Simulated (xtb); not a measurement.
**GFN0-xTB run of CH5FNOSc (SMILES C[O][Sc]([NH2])[F])**

What is the vertical singlet–triplet gap of CH5FNOSc at GFN0-xTB? 

Program for the calculation: xtb 6.7.1.

6 further runs of the same task are left out: 1 for a known fault of the program, 1 that didn't finish, 4 set aside as unsound or not needed.

## Step 1: The structure to begin with

The species is CH5FNOSc (10 atoms), meant as a singlet with charge 0. SMILES: `C[O][Sc]([NH2])[F]`. Geometry: a GFN2-xTB relaxation, a rough one for these elements and not checked as a minimum. This is one conformer, not always the lowest.

Bond lengths: C1–O2 1.399 Å, O2–Sc3 1.800 Å, Sc3–N4 1.991 Å, Sc3–F5 1.798 Å, C1–H6 1.100 Å, C1–H7 1.099 Å, C1–H8 1.099 Å, N4–H9 1.023 Å, N4–H10 1.019 Å. Some angles: C1–O2–Sc3 176.0°, O2–Sc3–N4 130.8°, O2–Sc3–F5 115.9°, N4–Sc3–F5 113.3°, O2–C1–H6 110.2°, O2–C1–H7 110.3°, O2–C1–H8 110.3°, Sc3–N4–H9 121.8°, Sc3–N4–H10 133.6°, H6–C1–H7 108.7°.

## Step 2: Energy and forces at GFN0-xTB

File mol.coord:

```
$coord
     -2.127075725879      0.642941519381      3.568218663041  c
     -0.736955394082      0.559585700024      1.321220917293  o
      1.060438712095      0.690732693073     -1.564560950361  sc
      2.154344473857     -2.044608077800     -3.904911166665  n
      2.060519571769      3.783987591951     -2.549996432570  f
     -2.285793823086      2.602455229790      4.243096553928  h
     -1.193645506620     -0.494238970635      5.035231950849  h
     -4.037607735137     -0.113704820919      3.262574359644  h
      3.174777683894     -1.670007668116     -5.503222625613  h
      1.931016640449     -3.957143196750     -3.907670166807  h
$end
```

Started as:

```bash
xtb mol.coord --grad --json --gfn 0 -c 0 --parallel 1 > mol.out 2> xtb.err
```

Standard output:

```text
* xtb version 6.7.1
[...]
          :  # basis functions                  36          :
[...]
          :  # electrons                        30          :
[...]
 Zeroth order Hamiltonian       ...        0 min,  0.000 sec ( 12.403%)
[...]
         ::                     SUMMARY                     ::
         :::::::::::::::::::::::::::::::::::::::::::::::::::::
         :: total energy             -16.177478444563 Eh    ::
         :: gradient norm              0.047153753878 Eh/a0 ::
         :: HOMO-LUMO gap              3.993177384736 eV    ::
         ::.................................................::
         :: H0 energy                -15.968379919329 Eh    ::
         :: repulsion energy           0.124976896155 Eh    ::
         :: electrostat energy        -0.319787187453 Eh    ::
         :: -> Gsolv                   0.000000000000 Eh    ::
         ::    -> Gsasa                0.000000000000 Eh    ::
         ::    -> Gshift               0.000000000000 Eh    ::
         :: dispersion energy         -0.001939266918 Eh    ::
         :: short-range corr.         -0.012348967018 Eh    ::
         :: add. restraining           0.000000000000 Eh    ::
         :: total charge               0.000000000000 e     ::
         :::::::::::::::::::::::::::::::::::::::::::::::::::::
[...]
        15        2.0000           -0.4169671             -11.3463 (HOMO)
        16                         -0.2702205              -7.3531 (LUMO)
[...]
     #   Z          covCN         q      C6AA      α(0)
     1   6 c        3.663     0.128    20.936     6.636
     2   8 o        1.556    -0.737    28.577     7.226
     3  21 sc       2.156     1.363   163.180    28.974
     4   7 n        2.471    -1.519    87.818    14.024
     5   9 f        0.644    -0.351    12.988     4.154
     6   1 h        0.923     0.053     2.282     2.362
     7   1 h        0.923     0.056     2.244     2.343
     8   1 h        0.923     0.056     2.247     2.344
     9   1 h        0.869     0.467     0.375     0.958
    10   1 h        0.862     0.484     0.352     0.930
[...]
          | TOTAL ENERGY              -16.177478444563 Eh   |
          | GRADIENT NORM               0.047153753878 Eh/α |
          | HOMO-LUMO GAP               3.993177384736 eV   |
           -------------------------------------------------
[...]
```

Standard error:

```text
normal termination of xtb
```

It took 0.026 s on 1 thread of Intel Xeon 6975P-C (Granite Rapids), shared host.

## Step 3: The triplet, same level

File .CHRG:

```
0
```

File .UHF:

```
2
```

File geom.xyz:

```xyz
10
start
C     -1.12560000     0.34023000     1.88822000
O     -0.38998000     0.29612000     0.69916000
Sc     0.56116000     0.36552000    -0.82793000
N      1.14003000    -1.08196000    -2.06639000
F      1.09038000     2.00240000    -1.34940000
H     -1.20959000     1.37716000     2.24535000
H     -0.63165000    -0.26154000     2.66453000
H     -2.13661000    -0.06017000     1.72648000
H      1.68002000    -0.88373000    -2.91218000
H      1.02185000    -2.09403000    -2.06785000
```

Started as:

```bash
xtb --gfn 0 --json --grad -- geom.xyz > out.txt
```

Standard output:

```text
* xtb version 6.7.1
[...]
          :  # basis functions                  36          :
[...]
          :  # electrons                        30          :
[...]
 Zeroth order Hamiltonian       ...        0 min,  0.000 sec ( 12.191%)
[...]
         ::                     SUMMARY                     ::
         :::::::::::::::::::::::::::::::::::::::::::::::::::::
         :: total energy             -16.032748807726 Eh    ::
         :: gradient norm              0.094380126945 Eh/a0 ::
         :: HOMO-LUMO gap              0.031392089324 eV    ::
         ::.................................................::
         :: H0 energy                -15.823650282494 Eh    ::
         :: repulsion energy           0.124976896158 Eh    ::
         :: electrostat energy        -0.319787187455 Eh    ::
         :: -> Gsolv                   0.000000000000 Eh    ::
         ::    -> Gsasa                0.000000000000 Eh    ::
         ::    -> Gshift               0.000000000000 Eh    ::
         :: dispersion energy         -0.001939266918 Eh    ::
         :: short-range corr.         -0.012348967018 Eh    ::
         :: add. restraining           0.000000000000 Eh    ::
         :: total charge              -0.000000000000 e     ::
         :::::::::::::::::::::::::::::::::::::::::::::::::::::
[...]
        16        0.6473           -0.2702205              -7.3531 (HOMO)
        17        0.3527           -0.2690669              -7.3217 (LUMO)
[...]
     #   Z          covCN         q      C6AA      α(0)
     1   6 C        3.663     0.128    20.936     6.636
     2   8 O        1.556    -0.737    28.577     7.226
     3  21 Sc       2.156     1.363   163.180    28.974
     4   7 N        2.471    -1.519    87.818    14.024
     5   9 F        0.644    -0.351    12.988     4.154
     6   1 H        0.923     0.053     2.282     2.362
     7   1 H        0.923     0.056     2.244     2.343
     8   1 H        0.923     0.056     2.247     2.344
     9   1 H        0.869     0.467     0.375     0.958
    10   1 H        0.862     0.484     0.352     0.930
[...]
          | TOTAL ENERGY              -16.032748807726 Eh   |
          | GRADIENT NORM               0.094380126945 Eh/α |
          | HOMO-LUMO GAP               0.031392089324 eV   |
           -------------------------------------------------
[...]
```

Standard error:

```text
normal termination of xtb
```

Run time: 0.03 s. Hardware: 1 thread of Intel Xeon 6975P-C (Granite Rapids), shared host.

## Step 4: Outcome

Level: GFN0-xTB.

| quantity | value |
| --- | --- |
| singlet: total energy | -16.17748 Eh |
| singlet: dipole moment | 2.62 D |
| singlet: HOMO energy | -11.35 eV |
| singlet: LUMO energy | -7.35 eV |
| singlet: HOMO–LUMO gap | 3.99 eV |
| singlet: dispersion energy | -5.09 kJ/mol |
| singlet: largest force on an atom | 1.628 eV/Å |
| singlet: mean polarisability (D4 model) | 70.0 bohr³ |
| triplet: total energy | -16.03275 Eh |
| triplet: dipole moment | 11.23 D |
| triplet: HOMO energy (partly filled) | -7.35 eV |
| triplet: LUMO energy | -7.32 eV |
| triplet: dispersion energy | -5.09 kJ/mol |
| triplet: largest force on an atom | 3.046 eV/Å |
| triplet: mean polarisability (D4 model) | 70.0 bohr³ |
| vertical energy of the triplet above the singlet | 3.938 eV |

What this shows: The method runs without spin polarisation, so open shells lack the exchange term that lowers high spin: such gaps come out too high and can have the wrong sign. The largest force (singlet) is 1.63 eV/Å: the shape isn't a stationary point for this species at this level. At this shape the triplet lies 3.94 eV (91 kcal/mol) above the singlet.
